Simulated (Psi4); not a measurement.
**GeClF (SMILES [F][Ge][Cl]) at B3LYP/6-31G(d) (spherical functions)**

What is the vertical singlet–triplet gap of GeClF at B3LYP/6-31G* (spherical functions)? 

The results are computed with Psi4 1.11.

### Step 1. The structure to begin with

The species is GeClF (3 atoms), meant as a singlet with charge 0. As SMILES, `[F][Ge][Cl]`. Geometry: relaxed at PBE0-D4/def2-TZVP.

Bond lengths: F1–Ge2 1.748 Å, Ge2–Cl3 2.180 Å. Angles: F1–Ge2–Cl3 98.3°.

### Step 2. Energy and gradient at B3LYP/6-31G(d) (spherical functions)

File calc.py:

```python
import psi4

psi4.set_memory(2200000000)
psi4.set_num_threads(1)
psi4.set_output_file('output.dat', False)

m = psi4.geometry("""
0 1
F      0.110400     1.418700     0.206200
Ge    -0.762800     0.035600    -0.410300
Cl     0.641600    -1.519100     0.191000
units angstrom
symmetry c1
no_reorient
no_com
""")

psi4.set_options({
    'basis': '6-31G*',
    'puream': True,
    'e_convergence': 1e-09,
    'd_convergence': 1e-08,
    'scf_type': 'pk',
    'dft_radial_points': 99,
    'dft_spherical_points': 590,
})

e_tot, wfn = psi4.gradient("b3lyp", return_wfn=True)
print('gradient / Eh bohr^-1')
print(e_tot.np.round(6))
print(f'energy = {wfn.energy():.10f} Eh')
```

Launch:

```
$ python calc.py
```

output.dat:

```text
[...]
  Running in c1 symmetry.
[...]
  Nuclear repulsion =  246.377351934708969
[...]
  Multiplicity = 1
[...]
  Nalpha       = 29
  Nbeta        = 29
[...]
    Number of basis functions: 64
[...]
   @RKS iter   1: -2635.64541324831771   -2.42975e+00   4.12864e-02 ADIIS/DIIS
[...]
   @RKS iter  12: -2636.87746509303543   -3.63798e-12   2.78875e-09 DIIS
[...]
    Orbital Energies [Eh]
    ---------------------
    Doubly Occupied:
       1A   -398.794756     2A   -101.519389     3A    -49.868933
       4A    -44.393947     5A    -44.392374     6A    -44.391461
       7A    -24.677899     8A     -9.453475     9A     -7.212781
      10A     -7.209296    11A     -7.207592    12A     -6.299239
      13A     -4.472570    14A     -4.468551    15A     -4.465164
      16A     -1.281990    17A     -1.273609    18A     -1.273309
      19A     -1.270493    20A     -1.267124    21A     -1.143806
      22A     -0.819787    23A     -0.541047    24A     -0.426868
      25A     -0.414078    26A     -0.408243    27A     -0.337083
      28A     -0.328925    29A     -0.300214
[...]
  @RKS Final Energy: -2636.87746509303543
   => Energetics <=
    Nuclear Repulsion Energy =            246.3773519347089689
    One-Electron Energy =               -4159.7511646586508505
    Two-Electron Energy =                1371.3379179581472727
    DFT Exchange-Correlation Energy =     -94.8415703272411861
    Empirical Dispersion Energy =           0.0000000000000000
    VV10 Nonlocal Energy =                  0.0000000000000000
    Total Energy =                      -2636.8774650930354255
[...]
 Multipole Moments:
 ------------------------------------------------------------------------------------
     Multipole            Electronic (a.u.)      Nuclear  (a.u.)        Total (a.u.)
 ------------------------------------------------------------------------------------
 L = 1.  Multiply by 2.5417464519 to convert [e a0] to [Debye]
 Dipole X            :         22.8676054          -23.6382062           -0.7706008
 Dipole Y            :         22.5618396          -22.5202442            0.0415955
 Dipole Z            :         14.7547245          -15.1684537           -0.4137292
 Magnitude           :                                                    0.8756299
[...]
  -Total Gradient:
     Atom            X                  Y                   Z
    ------   -----------------  -----------------  -----------------
       1       -0.001940653309    -0.004794456401    -0.001547813786
       2        0.009140877707    -0.004283204899     0.004516326525
       3       -0.007224118270     0.009116285058    -0.002977485994
[...]
```

The script printed:

```text
gradient / Eh bohr^-1
[[-0.001941 -0.004794 -0.001548]
 [ 0.009141 -0.004283  0.004516]
 [-0.007224  0.009116 -0.002977]]
energy = -2636.8774650930 Eh
```

Run time: 12 s. Hardware: 1 thread of Intel Xeon Platinum 8259CL at 2.50GHz (Skylake/Cascade Lake), shared host; peak memory 0.49 GiB.

### Step 3. The triplet: a single-point energy at UB3LYP/6-31G(d) (spherical functions)

File clfge.in:

```
memory 2200 mb

molecule {
  0 3
  F
  Ge 1 1.748003
  Cl 2 2.179677 1 98.34974
  symmetry c1
}

set globals {
  basis 6-31G*
  reference uks
  puream true
  e_convergence 1e-09
  d_convergence 1e-08
  scf_type pk
  dft_radial_points 99
  dft_spherical_points 590
  maxiter 100
}

energy("b3lyp")
```

Launch:

```
$ psi4 clfge.in clfge.out -n 1
```

clfge.out:

```text
[...]
  Running in c1 symmetry.
[...]
  Nuclear repulsion =  246.377398601329787
[...]
  Multiplicity = 3
[...]
  Nalpha       = 30
  Nbeta        = 28
[...]
    Number of basis functions: 64
[...]
   @UKS iter   1: -2635.21967760139887   -2.00401e+00   4.24049e-02 ADIIS/DIIS
[...]
   @UKS iter  15: -2636.75518746900525   -1.09139e-11   9.07432e-09 DIIS
[...]
   @S^2 Observed:                2.003432930E+00
[...]
    Orbital Energies [Eh]
    ---------------------
    Alpha Occupied:
       1A   -398.795482     2A   -101.552270     3A    -49.869703
       4A    -44.394281     5A    -44.393511     6A    -44.393192
       7A    -24.693859     8A     -9.484423     9A     -7.249278
      10A     -7.237798    11A     -7.237750    12A     -6.302148
      13A     -4.474887    14A     -4.472051    15A     -4.469647
      16A     -1.288869    17A     -1.276749    18A     -1.274309
      19A     -1.273761    20A     -1.271642    21A     -1.158552
      22A     -0.847976    23A     -0.562061    24A     -0.451592
      25A     -0.427726    26A     -0.424385    27A     -0.357598
      28A     -0.351227    29A     -0.341669    30A     -0.181582
    Alpha Virtual:
[...]
  @UKS Final Energy: -2636.75518746900525
   => Energetics <=
    Nuclear Repulsion Energy =            246.3773986013297872
    One-Electron Energy =               -4159.0956563015452048
    Two-Electron Energy =                1370.7838363704900075
    DFT Exchange-Correlation Energy =     -94.8207661392796552
    Empirical Dispersion Energy =           0.0000000000000000
    VV10 Nonlocal Energy =                  0.0000000000000000
    Total Energy =                      -2636.7551874690052500
  UHF NO Occupations:
  HONO-2 :   28  A 1.9990691
  HONO-1 :   29  A 1.0000000
[...]
 Multipole Moments:
 ------------------------------------------------------------------------------------
     Multipole            Electronic (a.u.)      Nuclear  (a.u.)        Total (a.u.)
 ------------------------------------------------------------------------------------
 L = 1.  Multiply by 2.5417464519 to convert [e a0] to [Debye]
 Dipole X            :         -5.1561103            4.6496097           -0.5065006
 Dipole Y            :         -1.1868645            0.5854862           -0.6013783
 Dipole Z            :          0.0000000            0.0000000            0.0000000
 Magnitude           :                                                    0.7862561
[...]
```

It took 13 s on 1 thread of Intel Xeon Platinum 8259CL at 2.50GHz (Skylake/Cascade Lake), shared host; peak memory 0.49 GiB.

### Step 4. Results

Level: B3LYP/6-31G* (spherical functions).

```
                                        quantity           value
                           singlet: total energy  -2636.87747 Eh
                          singlet: dipole moment          2.23 D
                            singlet: HOMO energy        -8.17 eV
                            singlet: LUMO energy        -2.99 eV
                          singlet: HOMO–LUMO gap         5.18 eV
               singlet: largest force on an atom      0.617 eV/Å
                           triplet: total energy  -2636.75519 Eh
                          triplet: dipole moment          2.00 D
     triplet: HOMO energy (highest over α and β)        -4.94 eV
                                   triplet: ⟨S²⟩           2.003
vertical energy of the triplet above the singlet        3.327 eV
```

At this shape the triplet lies 3.33 eV (77 kcal/mol) above the singlet. The largest force (singlet) is 0.62 eV/Å: the shape isn't a stationary point for this species at this level.
